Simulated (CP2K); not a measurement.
**C2H4BF (SMILES B/C=C\F) at GFN1-xTB**

What is the energy change on altering one bond length of C2H4BF at GFN1-xTB? 

The calculation is run with CP2K 2026.2.

2 further runs of the same task are left out: 2 that didn't finish.

## (1) The system as given

C2H4BF has 8 atoms, charge 0, and is taken as a singlet. As SMILES, `B/C=C\F`. Geometry: relaxed at GFN2-xTB.

Bond lengths: B1–C2 1.544 Å, C2–C3 1.332 Å, C3–F4 1.335 Å, B1–H5 1.168 Å, B1–H6 1.167 Å, C2–H7 1.082 Å, C3–H8 1.085 Å. Angles: B1–C2–C3 124.9°, C2–C3–F4 123.0°, B1–C2–H7 120.8°, C3–C2–H7 114.4°, C2–B1–H5 119.4°, C2–B1–H6 120.0°, C2–C3–H8 126.4°, F4–C3–H8 110.5°, H5–B1–H6 120.6°.

## (2) The energy at GFN1-xTB

qs.inp reads:

```
&GLOBAL
  PROJECT qs
  RUN_TYPE ENERGY
  PRINT_LEVEL MEDIUM
&END GLOBAL

&FORCE_EVAL
  METHOD QS
  &DFT
    &QS
      METHOD XTB
      EPS_DEFAULT 1.0E-10
      &XTB
        GFN_TYPE 1
        CHECK_ATOMIC_CHARGES F
      &END XTB
    &END QS
    # cluster boundary conditions
    &POISSON
      PERIODIC NONE
      POISSON_SOLVER ANALYTIC
    &END POISSON
    &SCF
      SCF_GUESS ATOMIC
      EPS_SCF 1.0E-07
      MAX_SCF 40
      &OT
        MINIMIZER DIIS
        PRECONDITIONER FULL_ALL
      &END OT
      &OUTER_SCF
        EPS_SCF 1.0E-07
        MAX_SCF 5
      &END OUTER_SCF
    &END SCF
    &PRINT
      &MOMENTS
        PERIODIC F
        REFERENCE COM
        MAX_MOMENT 1
      &END MOMENTS
      &MO_CUBES
        NLUMO 3
        NHOMO -1
        WRITE_CUBE F
      &END MO_CUBES
      &HIRSHFELD OFF
      &END HIRSHFELD
    &END PRINT
  &END DFT
  # structure
  &SUBSYS
    # box in angstrom
    &CELL
      ABC 15 15.7 14.7
      PERIODIC NONE
    &END CELL
    &COORD
      UNIT bohr
      B     -1.1505031     2.0098938    -0.9610580
      C      0.8890217    -0.0244153    -0.4986798
      C      0.6880682    -1.9155020     1.1508054
      F     -1.3424803    -2.2592810     2.6084835
      H     -0.7708193     3.6122682    -2.4317374
      H     -3.0513975     1.9401251     0.1560914
      H      2.6492260     0.0035527    -1.5396544
      H      2.0888844    -3.3666227     1.5157304
    &END COORD
    &TOPOLOGY
      &CENTER_COORDINATES
      &END CENTER_COORDINATES
    &END TOPOLOGY
  &END SUBSYS
&END FORCE_EVAL
```

The run is started by

```sh
$ OMP_NUM_THREADS=1 cp2k.psmp -i qs.inp -o qs.out
```

Log:

```text
CP2K| version string:                                       CP2K version 2026.2
[...]
 GLOBAL| Method name                                                        CP2K
[...]
 GLOBAL| Run type                                                         ENERGY
[...]
                             - Atoms:                                          8
[...]
                             - Spherical basis functions:                     24
[...]
 Number of electrons:                                                         22
[...]
     1 OT DIIS     0.15E+00    0.0     0.07969671       -12.8021157487 -1.28E+01
[...]
    11 OT DIIS     0.15E+00    0.0     0.00000005       -12.8598574414 -1.69E-12
  *** SCF run converged in    11 steps ***
[...]
 TB_DIPOLE| Moment [Debye]          1.53226987      -0.35438660      -0.60374550
 TB_DIPOLE| Derivative [a.u.]       0.00000000       0.00000000       0.00000000
[...]
 ENERGY| Total FORCE_EVAL ( QS ) energy [hartree]            -12.859857441389433
[...]
```

It took 1 s on 1 thread of Intel Xeon 6975P-C (Granite Rapids), shared host; peak memory 0.19 GiB.

## (3) The distorted shape

run.inp reads:

```
&GLOBAL
 PROJECT_NAME run
 RUN_TYPE ENERGY
 PRINT_LEVEL MEDIUM
&END GLOBAL

&FORCE_EVAL
 METHOD QS
 &DFT
  ! Quickstep
  &QS
   METHOD XTB
   EPS_DEFAULT 1.0E-10
   &XTB
    GFN_TYPE 1
    CHECK_ATOMIC_CHARGES F
   &END XTB
  &END QS
  ! cluster boundary conditions
  &POISSON
   PERIODIC NONE
   POISSON_SOLVER ANALYTIC
  &END POISSON
  ! SCF settings
  &SCF
   SCF_GUESS ATOMIC
   EPS_SCF 1.0E-07
   MAX_SCF 40
   &OT
    MINIMIZER DIIS
    PRECONDITIONER FULL_ALL
   &END OT
   &OUTER_SCF
    EPS_SCF 1.0E-07
    MAX_SCF 5
   &END OUTER_SCF
  &END SCF
  ! extra output
  &PRINT
   &MOMENTS
    PERIODIC F
    REFERENCE COM
    MAX_MOMENT 1
   &END MOMENTS
   &MO_CUBES
    NLUMO 3
    NHOMO -1
    WRITE_CUBE F
   &END MO_CUBES
   &HIRSHFELD OFF
   &END HIRSHFELD
  &END PRINT
 &END DFT
 &SUBSYS
  ! box in angstrom
  &CELL
   ABC 15 15.8 14.7
   PERIODIC NONE
  &END CELL
  &COORD
   UNIT bohr
   B     -1.2905696     2.1549908    -0.9975467
   C      0.7489552     0.1206817    -0.5351685
   C      0.5480017    -1.7704050     1.1143167
   F     -1.4825468    -2.1141840     2.5719947
   H     -0.9108858     3.7573651    -2.4682261
   H     -3.1914640     2.0852221     0.1196027
   H      2.5091595     0.1486496    -1.5761431
   H      2.0888844    -3.3666227     1.5157304
  &END COORD
  &TOPOLOGY
   &CENTER_COORDINATES
   &END CENTER_COORDINATES
  &END TOPOLOGY
 &END SUBSYS
&END FORCE_EVAL
```

The run is started by

```sh
$ OMP_NUM_THREADS=1 cp2k.psmp -i run.inp -o run.out
```

Log:

```text
CP2K| version string:                                       CP2K version 2026.2
[...]
 GLOBAL| Method name                                                        CP2K
[...]
 GLOBAL| Run type                                                         ENERGY
[...]
                             - Atoms:                                          8
[...]
                             - Spherical basis functions:                     24
[...]
 Number of electrons:                                                         22
[...]
     1 OT DIIS     0.15E+00    0.0     0.08060833       -12.7964238343 -1.28E+01
[...]
    11 OT DIIS     0.15E+00    0.0     0.00000009       -12.8543880166 -2.48E-12
  *** SCF run converged in    11 steps ***
[...]
 TB_DIPOLE| Moment [Debye]          1.49188502      -0.31547768      -0.61178368
 TB_DIPOLE| Derivative [a.u.]       0.00000000       0.00000000       0.00000000
[...]
 ENERGY| Total FORCE_EVAL ( QS ) energy [hartree]            -12.854388016585908
[...]
```

Run time: 1 s. Hardware: 1 thread of Intel Xeon 6975P-C (Granite Rapids), shared host; peak memory 0.2 GiB.

## (4) Results

At GFN1-xTB:

```
                                                         quantity         value
                                        first shape: total energy  -12.85986 Eh
           first shape: dipole moment (from atomic charges alone)        1.68 D
                                         first shape: HOMO energy     -12.42 eV
                                   first shape: dispersion energy  -4.69 kJ/mol
                                    distorted shape: total energy  -12.85439 Eh
       distorted shape: dipole moment (from atomic charges alone)        1.64 D
                                     distorted shape: HOMO energy     -12.43 eV
                               distorted shape: dispersion energy  -4.67 kJ/mol
energy change with the C3–H8 bond stretched from 1.085 to 1.193 Å      0.149 eV
```

With the C3–H8 bond stretched from 1.085 to 1.193 Å the energy rises by 0.15 eV (3.4 kcal/mol). The first shape isn't relaxed at this level, so the change isn't measured from a minimum. The dipole (first shape) comes from point charges on the atoms alone, without atomic dipoles, so it is partial. The dipole (distorted shape) comes from point charges on the atoms alone, without atomic dipoles, so it is partial.
